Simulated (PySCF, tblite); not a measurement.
# C₅H₈N₂: changes of charge, electronic excitations, EPR parameters, part 2 of 4

tblite 0.8.0 and PySCF 2.14.0. Atoms count from 0. The steps go on from the part before.

### Step 10. Single point (C₅H₈N₂): wB97X-D3(BJ)/ma-def2-TZVP

Geometry: PBE0-D3(BJ)/ma-def2-SVP, that of another charge or spin state.

The job: settings as JSON, then the geometry in Å.

```
{"job": {"kind": "sp", "xc": "wB97X", "basis": "ma-def2-TZVP", "d3": "d3bj", "grid": 2}, "charge": 0, "multiplicity": 1}
C      2.625731    -0.065895    -0.005213
C      1.171955     0.114219    -0.037273
C      0.126714    -0.769450     0.143781
C     -1.051389    -0.016551    -0.004428
C     -2.464643    -0.389272     0.081658
N     -0.625692     1.279814    -0.266970
N      0.654277     1.405162    -0.295325
H      3.069568     0.590593     0.764259
H      2.903430    -1.106762     0.194151
H      3.066498     0.260096    -0.963866
H      0.186152    -1.834509     0.357704
H     -2.676055    -1.220929    -0.612421
H     -3.141821     0.446174    -0.134925
H     -2.684343    -0.777446     1.092651
H     -1.218213     2.094887    -0.428761
```

The log of the run:

```text
coarse grid: 12520 points
cycle   1  E = -305.0549880498  dE =  1.475e+00  |g| = 4.012e-01  |ddm| = 3.398e+00
cycle   2  E = -305.0731950198  dE = -1.821e-02  |g| = 3.666e-01  |ddm| = 1.007e+00
cycle   3  E = -305.0985897114  dE = -2.539e-02  |g| = 6.583e-02  |ddm| = 3.319e-01
cycle   4  E = -305.0995590886  dE = -9.694e-04  |g| = 2.221e-02  |ddm| = 1.197e-01
cycle   5  E = -305.0996724011  dE = -1.133e-04  |g| = 8.920e-03  |ddm| = 3.978e-02
cycle   6  E = -305.0996941270  dE = -2.173e-05  |g| = 3.643e-03  |ddm| = 1.611e-02
cycle   7  E = -305.0996975470  dE = -3.420e-06  |g| = 1.053e-03  |ddm| = 6.148e-03
final grid: 121000 points
cycle   8  E = -305.0759147293  dE = -5.595e-05  |g| = 2.812e-03  |ddm| = 1.054e-01
cycle   9  E = -305.0759160975  dE = -1.368e-06  |g| = 1.907e-03  |ddm| = 9.529e-03
cycle  10  E = -305.0759168285  dE = -7.310e-07  |g| = 5.083e-04  |ddm| = 2.023e-03
cycle  11  E = -305.0759168962  dE = -6.762e-08  |g| = 3.014e-04  |ddm| = 8.911e-04
cycle  12  E = -305.0759169197  dE = -2.353e-08  |g| = 5.620e-05  |ddm| = 5.110e-04
cycle  13  E = -305.0759169224  dE = -2.749e-09  |g| = 4.753e-05  |ddm| = 2.138e-04
converged SCF energy = -305.0759169224
```

Wall time 32 s (1 thread of Intel Xeon, shared host); peak memory 1.2 GiB.

### Step 11. Single point (C₅H₈N₂+ (doublet), C[C]1C=C(C)[NH+]=N1): wB97X-D3(BJ)/ma-def2-TZVP

Geometry: PBE0-D3(BJ)/ma-def2-SVP.

Settings changed since step 10:

```diff
@@ -1,2 +1,2 @@
-{"job": {"kind": "sp", "xc": "wB97X", "basis": "ma-def2-TZVP", "d3": "d3bj", "grid": 2}, "charge": 0, "multiplicity": 1}
+{"job": {"kind": "sp", "xc": "wB97X", "basis": "ma-def2-TZVP", "d3": "d3bj", "grid": 2}, "charge": 1, "multiplicity": 2}
 C      2.625731    -0.065895    -0.005213
```

The log of the run:

```text
final grid: 121000 points
cycle   1  E = -304.7558365343  dE = -2.533e-02  |g| = 2.177e-01  |ddm| = 6.588e-01
cycle   2  E = -304.7626476319  dE = -6.811e-03  |g| = 1.839e-01  |ddm| = 3.954e-01
cycle   3  E = -304.7770931072  dE = -1.445e-02  |g| = 2.491e-02  |ddm| = 1.888e-01
cycle   4  E = -304.7774252262  dE = -3.321e-04  |g| = 7.858e-03  |ddm| = 2.230e-02
cycle   5  E = -304.7775367474  dE = -1.115e-04  |g| = 4.575e-03  |ddm| = 1.763e-02
cycle   6  E = -304.7775747276  dE = -3.798e-05  |g| = 2.245e-03  |ddm| = 8.513e-03
cycle   7  E = -304.7775880068  dE = -1.328e-05  |g| = 1.142e-03  |ddm| = 5.416e-03
cycle   8  E = -304.7775924252  dE = -4.418e-06  |g| = 6.503e-04  |ddm| = 3.070e-03
cycle   9  E = -304.7775950959  dE = -2.671e-06  |g| = 4.238e-04  |ddm| = 2.301e-03
cycle  10  E = -304.7775965630  dE = -1.467e-06  |g| = 3.332e-04  |ddm| = 1.841e-03
cycle  11  E = -304.7775975622  dE = -9.992e-07  |g| = 1.999e-04  |ddm| = 1.910e-03
cycle  12  E = -304.7775979165  dE = -3.543e-07  |g| = 1.480e-04  |ddm| = 9.980e-04
cycle  13  E = -304.7775981285  dE = -2.121e-07  |g| = 7.715e-05  |ddm| = 1.075e-03
cycle  14  E = -304.7775981698  dE = -4.128e-08  |g| = 4.363e-05  |ddm| = 4.102e-04
cycle  15  E = -304.7775981813  dE = -1.152e-08  |g| = 2.039e-05  |ddm| = 2.388e-04
cycle  16  E = -304.7775981835  dE = -2.142e-09  |g| = 1.280e-05  |ddm| = 9.746e-05
converged SCF energy = -304.7775981835
```

Wall time 83 s (1 thread of Intel Xeon, shared host); peak memory 1.5 GiB.

### Step 12. Single point (C5H8N2): wB97X-D3(BJ)/ma-def2-TZVP in acetonitrile

Geometry: PBE0-D3(BJ)/ma-def2-SVP.

The job: settings as JSON, then the geometry in Å.

```
{"job": {"kind": "sp", "xc": "wB97X", "basis": "ma-def2-TZVP", "d3": "d3bj", "grid": 2, "solvent": "acetonitrile"}, "charge": 0, "multiplicity": 1}
C      2.647238    -0.097405     0.021248
C      1.181171     0.170788    -0.005847
C      0.113550    -0.762866     0.033729
C     -1.041306    -0.000007    -0.011902
C     -2.484344    -0.367431     0.004309
N     -0.614165     1.284213    -0.072174
N      0.713988     1.411746    -0.071102
H      3.200368     0.845047    -0.084357
H      2.950261    -0.571821     0.967886
H      2.946858    -0.771097    -0.796254
H      0.177632    -1.847363     0.088565
H     -2.721161    -1.084085    -0.795843
H     -3.122774     0.516240    -0.140286
H     -2.769356    -0.830857     0.961344
H     -1.189420     2.114371    -0.121395
```

The log of the run:

```text
final grid: 121000 points
cycle   1  E = -305.1004553217  dE = -1.469e-03  |g| = 3.075e-02  |ddm| = 4.417e-01
cycle   2  E = -305.1005928667  dE = -1.375e-04  |g| = 2.889e-02  |ddm| = 1.341e-01
cycle   3  E = -305.1007738397  dE = -1.810e-04  |g| = 4.981e-03  |ddm| = 2.952e-02
cycle   4  E = -305.1007885935  dE = -1.475e-05  |g| = 2.237e-03  |ddm| = 3.031e-02
cycle   5  E = -305.1007914093  dE = -2.816e-06  |g| = 6.731e-04  |ddm| = 1.140e-02
cycle   6  E = -305.1007916582  dE = -2.489e-07  |g| = 3.078e-04  |ddm| = 2.179e-03
cycle   7  E = -305.1007917147  dE = -5.649e-08  |g| = 1.099e-04  |ddm| = 1.024e-03
cycle   8  E = -305.1007917219  dE = -7.120e-09  |g| = 4.070e-05  |ddm| = 3.780e-04
converged SCF energy = -305.1007917219
```

It took 25 s on 1 thread of Intel Xeon, shared host; peak memory 1.6 GiB.

### Step 13. Single point (C₅H₈N₂+ (doublet), C[C]1C=C(C)[NH+]=N1): wB97X-D3(BJ)/ma-def2-TZVP in acetonitrile

Geometry: PBE0-D3(BJ)/ma-def2-SVP.

The job: settings as JSON, then the geometry in Å.

```
{"job": {"kind": "sp", "xc": "wB97X", "basis": "ma-def2-TZVP", "d3": "d3bj", "grid": 2, "solvent": "acetonitrile"}, "charge": 1, "multiplicity": 2}
C      2.625731    -0.065895    -0.005213
C      1.171955     0.114219    -0.037273
C      0.126714    -0.769450     0.143781
C     -1.051389    -0.016551    -0.004428
C     -2.464643    -0.389272     0.081658
N     -0.625692     1.279814    -0.266970
N      0.654277     1.405162    -0.295325
H      3.069568     0.590593     0.764259
H      2.903430    -1.106762     0.194151
H      3.066498     0.260096    -0.963866
H      0.186152    -1.834509     0.357704
H     -2.676055    -1.220929    -0.612421
H     -3.141821     0.446174    -0.134925
H     -2.684343    -0.777446     1.092651
H     -1.218213     2.094887    -0.428761
```

The log of the run:

```text
final grid: 121000 points
cycle   1  E = -304.8670269798  dE = -1.221e-03  |g| = 2.114e-02  |ddm| = 4.249e-01
cycle   2  E = -304.8670990554  dE = -7.208e-05  |g| = 2.145e-02  |ddm| = 1.161e-01
cycle   3  E = -304.8672958807  dE = -1.968e-04  |g| = 3.087e-03  |ddm| = 2.129e-02
cycle   4  E = -304.8673086734  dE = -1.279e-05  |g| = 1.311e-03  |ddm| = 2.502e-02
cycle   5  E = -304.8673109820  dE = -2.309e-06  |g| = 5.935e-04  |ddm| = 5.010e-03
cycle   6  E = -304.8673118403  dE = -8.582e-07  |g| = 3.117e-04  |ddm| = 1.462e-03
cycle   7  E = -304.8673122552  dE = -4.150e-07  |g| = 1.714e-04  |ddm| = 1.335e-03
cycle   8  E = -304.8673124185  dE = -1.632e-07  |g| = 1.214e-04  |ddm| = 5.959e-04
cycle   9  E = -304.8673125265  dE = -1.080e-07  |g| = 7.858e-05  |ddm| = 5.636e-04
cycle  10  E = -304.8673125771  dE = -5.056e-08  |g| = 6.056e-05  |ddm| = 3.459e-04
cycle  11  E = -304.8673126071  dE = -3.003e-08  |g| = 4.384e-05  |ddm| = 2.782e-04
cycle  12  E = -304.8673126322  dE = -2.514e-08  |g| = 2.202e-05  |ddm| = 3.815e-04
cycle  13  E = -304.8673126373  dE = -5.049e-09  |g| = 1.127e-05  |ddm| = 1.766e-04
converged SCF energy = -304.8673126373
```

Run time: 56 s. Hardware: 1 thread of Intel Xeon, shared host; peak memory 1.5 GiB.

### Step 14. Single point (C₅H₈N₂− (doublet)): wB97X-D3(BJ)/ma-def2-TZVP

Geometry: PBE0-D3(BJ)/ma-def2-SVP, that of another charge or spin state.

The job: settings as JSON, then the geometry in Å.

```
{"job": {"kind": "sp", "xc": "wB97X", "basis": "ma-def2-TZVP", "d3": "d3bj", "grid": 2}, "charge": -1, "multiplicity": 2}
C      2.647238    -0.097405     0.021248
C      1.181171     0.170788    -0.005847
C      0.113550    -0.762866     0.033729
C     -1.041306    -0.000007    -0.011902
C     -2.484344    -0.367431     0.004309
N     -0.614165     1.284213    -0.072174
N      0.713988     1.411746    -0.071102
H      3.200368     0.845047    -0.084357
H      2.950261    -0.571821     0.967886
H      2.946858    -0.771097    -0.796254
H      0.177632    -1.847363     0.088565
H     -2.721161    -1.084085    -0.795843
H     -3.122774     0.516240    -0.140286
H     -2.769356    -0.830857     0.961344
H     -1.189420     2.114371    -0.121395
```

The log of the run:

```text
final grid: 121000 points
cycle   1  E = -305.0626324852  dE = -1.991e-03  |g| = 3.079e-02  |ddm| = 2.454e+02
cycle   2  E = -305.0627029918  dE = -7.051e-05  |g| = 3.419e-02  |ddm| = 1.037e+02
cycle   3  E = -305.0632648858  dE = -5.619e-04  |g| = 3.571e-03  |ddm| = 4.074e+01
cycle   4  E = -305.0633223592  dE = -5.747e-05  |g| = 2.217e-03  |ddm| = 7.405e+01
cycle   5  E = -305.0633765764  dE = -5.422e-05  |g| = 1.550e-03  |ddm| = 9.746e+01
cycle   6  E = -305.0634210893  dE = -4.451e-05  |g| = 1.083e-03  |ddm| = 1.193e+02
cycle   7  E = -305.0634522547  dE = -3.117e-05  |g| = 6.494e-04  |ddm| = 1.448e+02
cycle   8  E = -305.0634623915  dE = -1.014e-05  |g| = 3.483e-04  |ddm| = 1.145e+02
cycle   9  E = -305.0634636209  dE = -1.229e-06  |g| = 2.385e-04  |ddm| = 3.282e+01
cycle  10  E = -305.0634643352  dE = -7.144e-07  |g| = 1.559e-04  |ddm| = 2.622e+01
cycle  11  E = -305.0634648042  dE = -4.690e-07  |g| = 1.060e-04  |ddm| = 2.108e+01
cycle  12  E = -305.0634650487  dE = -2.445e-07  |g| = 7.871e-05  |ddm| = 1.140e+01
cycle  13  E = -305.0634651775  dE = -1.288e-07  |g| = 5.371e-05  |ddm| = 8.683e+00
cycle  14  E = -305.0634652560  dE = -7.844e-08  |g| = 2.552e-05  |ddm| = 1.000e+01
cycle  15  E = -305.0634652657  dE = -9.677e-09  |g| = 1.327e-05  |ddm| = 3.760e+00
converged SCF energy = -305.0634652657
```

Run time: 62 s. Hardware: 1 thread of Intel Xeon, shared host; peak memory 1.7 GiB.

### Step 15. Geometry optimisation with GFN2-xTB

This step treats C5H8N2− (doublet), labelled `C[C]1C=C(C)N[N-]1` (the label fixes atoms and charge, not where charge and spin sit).

The job: settings as JSON, then the geometry in Å.

```
{"job": {"kind": "relax", "xc": "GFN2-xTB", "basis": "xTB"}, "charge": -1, "multiplicity": 2}
C      2.663500    -0.103500     0.016000
C      1.170400     0.179400    -0.028900
C      0.131000    -0.770500     0.036900
C     -1.043800     0.014600    -0.032500
C     -2.487600    -0.371300     0.015600
N     -0.625200     1.282500    -0.081000
N      0.714400     1.417600    -0.082100
H      3.211800     0.854100    -0.079300
H      2.959300    -0.578700     0.966700
H      2.937500    -0.773800    -0.791000
H      0.170700    -1.851300     0.081700
H     -2.729600    -1.090800    -0.796000
H     -3.133900     0.518600    -0.123700
H     -2.761900    -0.832800     0.952500
H     -1.196900     2.131300    -0.120900
```

The log of the run:

```text
step      E/eV     max force
  0    -563.08160    4.978
  1    -563.33791    3.758
  2    -563.46997    0.534
  3    -563.48375    0.333
  4    -563.49598    0.258
  5    -563.50808    0.201
  6    -563.51053    0.130
  7    -563.51265    0.109
  8    -563.51382    0.111
  9    -563.51473    0.077
 10    -563.51527    0.057
 11    -563.51574    0.058
 12    -563.51625    0.066
 13    -563.51693    0.074
 14    -563.51811    0.128
 15    -563.52106    0.290
 16    -563.52098    0.686
 17    -563.53105    0.513
 18    -563.54342    0.577
 19    -563.52072    1.274
 20    -563.51847    0.510
 21    -563.51678    0.295
 22    -563.51768    0.184
 23    -563.51740    0.124
 24    -563.51903    0.465
 25    -563.52595    1.819
 26    -563.52143    0.965
 27    -563.52569    1.452
 28    -563.51805    0.211
 29    -563.50394    1.112
 30    -563.51923    0.493
 31    -563.52006    0.749
 32    -563.52488    1.869
 33    -563.51661    0.196
 34    -563.52352    2.351
 35    -563.51696    1.966
 36    -563.51449    2.004
 37    -563.52056    1.753
 38    -563.52452    1.821
 39    -563.52685    2.170
 40    -563.56967    1.800
 41    -563.58932    1.726
 42    -563.59459    1.415
 43    -563.61647    1.246
 44    -563.62767    1.090
 45    -563.70126    0.756
 46    -563.71362    0.788
 47    -563.73132    0.613
 48    -563.73839    0.499
 49    -563.75043    0.382
 50    -563.76209    0.280
 51    -563.77520    0.216
 52    -563.78333    0.217
 53    -563.78827    0.167
 54    -563.79117    0.232
 55    -563.79248    0.164
 56    -563.79339    0.085
 57    -563.79387    0.057
 58    -563.79429    0.055
 59    -563.79461    0.072
 60    -563.79489    0.054
 61    -563.79508    0.049
 62    -563.79526    0.045
 63    -563.79547    0.055
 64    -563.79571    0.063
 65    -563.79593    0.057
 66    -563.79613    0.041
 67    -563.79631    0.059
 68    -563.79647    0.054
 69    -563.79657    0.026
 70    -563.79663    0.017
 71    -563.79667    0.022
 72    -563.79670    0.025
 73    -563.79673    0.018
 74    -563.79676    0.011
 75    -563.79678    0.012
 76    -563.79680    0.014
 77    -563.79682    0.011
 78    -563.79684    0.011
 79    -563.79687    0.015
 80    -563.79690    0.020
 81    -563.79696    0.025
 82    -563.79704    0.027
 83    -563.79716    0.027
 84    -563.79729    0.027
 85    -563.79743    0.035
 86    -563.79758    0.035
 87    -563.79777    0.044
 88    -563.79802    0.054
 89    -563.79839    0.074
 90    -563.79894    0.114
 91    -563.79978    0.133
 92    -563.80098    0.120
 93    -563.80246    0.102
 94    -563.77710    0.737
 95    -563.80370    0.080
 96    -563.80445    0.075
 97    -563.80096    0.460
 98    -563.80687    0.061
 99    -563.80841    0.053
100    -563.79874    0.590
101    -563.81008    0.050
102    -563.81121    0.062
103    -563.80127    0.612
104    -563.81292    0.068
105    -563.81394    0.083
106    -563.81179    0.423
107    -563.81583    0.096
108    -563.81665    0.109
109    -563.81734    0.277
110    -563.81885    0.118
111    -563.81973    0.093
112    -563.82280    0.151
113    -563.82457    0.076
114    -563.82611    0.140
115    -563.82747    0.092
116    -563.82886    0.098
117    -563.82980    0.081
118    -563.82943    0.135
119    -563.83051    0.060
120    -563.83083    0.053
121    -563.83132    0.062
122    -563.83158    0.059
123    -563.83191    0.044
124    -563.83216    0.029
125    -563.83219    0.065
126    -563.83241    0.033
127    -563.83253    0.024
128    -563.83269    0.023
129    -563.83283    0.039
130    -563.83296    0.030
131    -563.83311    0.026
132    -563.83318    0.026
133    -563.83322    0.017
134    -563.83324    0.012
135    -563.83325    0.014
136    -563.83326    0.008
```

Relaxation path: (not every step is listed)

```csv
step,energy from step 0 (eV),largest force (eV/Å)
0,0.0000,4.9784
1,-0.2563,3.7578
2,-0.3884,0.5338
3,-0.4022,0.3335
4,-0.4144,0.2575
5,-0.4265,0.2005
6,-0.4289,0.1300
7,-0.4311,0.1089
8,-0.4322,0.1111
20,-0.4369,0.5097
32,-0.4433,1.8687
44,-0.5461,1.0903
56,-0.7118,0.0854
68,-0.7149,0.0540
80,-0.7153,0.0204
92,-0.7194,0.1204
104,-0.7313,0.0683
116,-0.7473,0.0984
128,-0.7511,0.0227
131,-0.7515,0.0256
132,-0.7516,0.0258
133,-0.7516,0.0170
134,-0.7516,0.0122
135,-0.7517,0.0142
136,-0.7517,0.0077
```

Close pairs (by a distance rule), those that changed most:

```csv
bond,before (Å),after (Å),change (Å)
C3–N5,1.336,1.442,+0.106
N5–N6,1.346,1.427,+0.081
C1–N6,1.321,1.357,+0.036
C1–C2,1.410,1.385,-0.025
C0–C1,1.520,1.497,-0.023
C0–H7,1.108,1.090,-0.017
C0–H9,1.084,1.098,+0.013
C4–H11,1.111,1.099,-0.013
```

The final coordinates are the input of the step that follows.

### Step 16. Infrared spectrum with GFN2-xTB

The job: settings as JSON, then the geometry in Å.

```
{"job": {"kind": "ir", "xc": "GFN2-xTB", "basis": "xTB"}, "charge": -1, "multiplicity": 2}
C      2.624732    -0.069549     0.156750
C      1.167577     0.165387    -0.094881
C      0.126409    -0.715482     0.146017
C     -1.052783    -0.099232    -0.311999
C     -2.467323    -0.364484     0.065480
N     -0.665569     1.203187    -0.794934
N      0.744232     1.342498    -0.620357
H      3.150839     0.884485     0.197642
H      2.779632    -0.601010     1.101018
H      3.079665    -0.671802    -0.640052
H      0.204836    -1.714490     0.554989
H     -3.150316    -0.210378    -0.781126
H     -2.836526     0.288720     0.884819
H     -2.571637    -1.398478     0.398624
H     -1.154054     1.986082    -0.327893
```

The log of the run:

```text
mode    cm-1     km/mol
  1      45.9      0.16
  2      92.7      4.70
  3     121.7      1.56
  4     224.6      6.82
  5     247.0      1.42
  6     356.1      3.69
  7     363.8     27.83
  8     515.5      5.53
  9     582.8      1.88
 10     665.9      2.70
 11     712.4      1.18
 12     826.6     77.94
 13     926.2     88.54
 14     956.3     18.28
 15     989.1     19.21
 16     995.1     18.74
 17    1019.3      6.67
 18    1025.7      5.53
 19    1063.2      8.19
 20    1113.4      1.61
 21    1217.0     28.37
 22    1264.6     13.79
 23    1364.8    162.86
 24    1382.3     11.21
 25    1394.0     17.88
 26    1446.5     11.85
 27    1488.8      1.53
 28    1496.2      6.60
 29    1505.8      2.83
 30    1520.2     13.14
 31    1529.0      6.96
 32    2642.2    316.01
 33    2856.2    169.01
 34    2868.6    173.60
 35    2899.2    321.29
 36    2926.7     96.56
 37    2975.5     70.63
 38    2992.6     80.83
 39    3007.1    249.31
ZPE 308.760  H(298)-E 331.962  G(298)-E 223.694 kJ/mol  S 363.13 J/(mol K)
```

The strongest bands and the atoms that carry them (share of the mass-weighted mode):

```csv
cm⁻¹,km/mol,atoms
926,88.5,"N6 21 %, C2 19 %, N5 13 %, H14 12 %"
1365,162.9,"C1 25 %, C0 10 %"
2642,316.0,H12 90 %
2856,169.0,H11 87 %
2869,173.6,H9 85 %
2899,321.3,H14 89 %
2927,96.6,H8 87 %
3007,249.3,H10 90 %
```

### Step 17. Optimising the geometry at PBE0-D3(BJ)/ma-def2-SVP

This step treats C₅H₈N₂− (doublet), labelled `C[C]1C=C(C)N[N-]1` (the label fixes atoms and charge, not where charge and spin sit).

Settings changed since step 16:

```diff
@@ -1,2 +1,2 @@
-{"job": {"kind": "ir", "xc": "GFN2-xTB", "basis": "xTB"}, "charge": -1, "multiplicity": 2}
+{"job": {"xc": "PBE0", "basis": "ma-def2-SVP", "d3": "d3bj", "grid": 1, "kind": "geom"}, "charge": -1, "multiplicity": 2}
 C      2.624732    -0.069549     0.156750
```

The log of the run:

```text
step   0  E = -304.23072682  max force = 0.038282
step   1  E = -304.24048196  max force = 0.028936
step   2  E = -304.24642413  max force = 0.019286
step   3  E = -304.25037730  max force = 0.025289
step   4  E = -304.25294297  max force = 0.011610
step   5  E = -304.25256208  max force = 0.017574
step   6  E = -304.25399143  max force = 0.001763
step   7  E = -304.25400924  max force = 0.002467
step   8  E = -304.25405054  max force = 0.000528
step   9  E = -304.25406094  max force = 0.000458
step  10  E = -304.25407217  max force = 0.000563
step  11  E = -304.25409121  max force = 0.000923
step  12  E = -304.25412432  max force = 0.001117
step  13  E = -304.25417825  max force = 0.000967
step  14  E = -304.25424001  max force = 0.000817
step  15  E = -304.25427993  max force = 0.000567
step  16  E = -304.25428149  max force = 0.000141
optimisation converged
```

Run time: 5.5 min. Hardware: 1 thread of Intel Xeon, shared host; peak memory 0.86 GiB.

Along the way: (the energy doesn't fall at every step)

```csv
step,energy from step 0 (eV),largest force component (eV/Å)
0,0.0000,1.9685
1,-0.2655,1.4879
2,-0.4271,0.9917
3,-0.5347,1.3004
4,-0.6045,0.5970
5,-0.5942,0.9037
6,-0.6331,0.0907
7,-0.6335,0.1269
8,-0.6347,0.0272
9,-0.6350,0.0236
10,-0.6353,0.0290
11,-0.6358,0.0475
12,-0.6367,0.0574
13,-0.6381,0.0497
14,-0.6398,0.0420
15,-0.6409,0.0292
16,-0.6410,0.0073
```

Distances of close pairs at the start and the end, largest changes first:

```csv
bond,before (Å),after (Å),change (Å)
N5–N6,1.427,1.337,-0.090
C3–N5,1.442,1.354,-0.088
C1–C2,1.385,1.417,+0.032
C1–N6,1.357,1.328,-0.029
N5–H14,1.034,1.013,-0.021
C2–C3,1.407,1.387,-0.020
C4–H13,1.091,1.101,+0.010
C0–H7,1.090,1.099,+0.009
```

The next job starts from the end point, and lists it.

```csv
at the end point,value
point group (found at 0.08 Å tolerance),C1
"rotational constants (GHz, main isotopes)","7.342, 1.958, 1.577"
⟨S²⟩,0.750
```

### Step 18. Single point (C₅H₈N₂): wB97X-D3(BJ)/ma-def2-TZVP

Geometry: PBE0-D3(BJ)/ma-def2-SVP, that of another charge or spin state.

The job: settings as JSON, then the geometry in Å.

```
{"job": {"kind": "sp", "xc": "wB97X", "basis": "ma-def2-TZVP", "d3": "d3bj", "grid": 2}, "charge": 0, "multiplicity": 1}
C      2.635250     0.077246     0.252736
C      1.169845     0.227966     0.015899
C      0.129027    -0.681394     0.326554
C     -1.039575    -0.062609    -0.092172
C     -2.459525    -0.484096    -0.045268
N     -0.638567     1.124353    -0.604530
N      0.682463     1.324932    -0.552840
H      3.168756     0.942828    -0.165398
H      2.867924     0.014185     1.328629
H      3.029789    -0.836687    -0.220144
H      0.201471    -1.661557     0.792776
H     -2.935291    -0.428942    -1.038737
H     -3.051377     0.152989     0.634183
H     -2.542558    -1.522599     0.312313
H     -1.245800     1.829826    -1.005427
```

The log of the run:

```text
coarse grid: 12520 points
cycle   1  E = -305.0712812298  dE =  1.486e+00  |g| = 3.850e-01  |ddm| = 3.365e+00
cycle   2  E = -305.0904529418  dE = -1.917e-02  |g| = 3.358e-01  |ddm| = 1.048e+00
cycle   3  E = -305.1119698974  dE = -2.152e-02  |g| = 6.758e-02  |ddm| = 3.286e-01
cycle   4  E = -305.1129937742  dE = -1.024e-03  |g| = 1.979e-02  |ddm| = 1.067e-01
cycle   5  E = -305.1130914716  dE = -9.770e-05  |g| = 6.526e-03  |ddm| = 3.902e-02
cycle   6  E = -305.1131051359  dE = -1.366e-05  |g| = 2.370e-03  |ddm| = 1.479e-02
cycle   7  E = -305.1131070280  dE = -1.892e-06  |g| = 1.065e-03  |ddm| = 5.463e-03
final grid: 121000 points
cycle   8  E = -305.0890745016  dE = -5.459e-05  |g| = 3.116e-03  |ddm| = 9.176e-02
cycle   9  E = -305.0890758277  dE = -1.326e-06  |g| = 2.445e-03  |ddm| = 9.368e-03
cycle  10  E = -305.0890769523  dE = -1.125e-06  |g| = 5.347e-04  |ddm| = 1.982e-03
cycle  11  E = -305.0890770283  dE = -7.607e-08  |g| = 2.951e-04  |ddm| = 9.908e-04
cycle  12  E = -305.0890770533  dE = -2.501e-08  |g| = 5.575e-05  |ddm| = 3.870e-04
cycle  13  E = -305.0890770558  dE = -2.449e-09  |g| = 3.793e-05  |ddm| = 1.840e-04
converged SCF energy = -305.0890770558
```

Run time: 30 s. Hardware: 1 thread of Intel Xeon, shared host; peak memory 1.3 GiB.

[end of part 2 of 4]
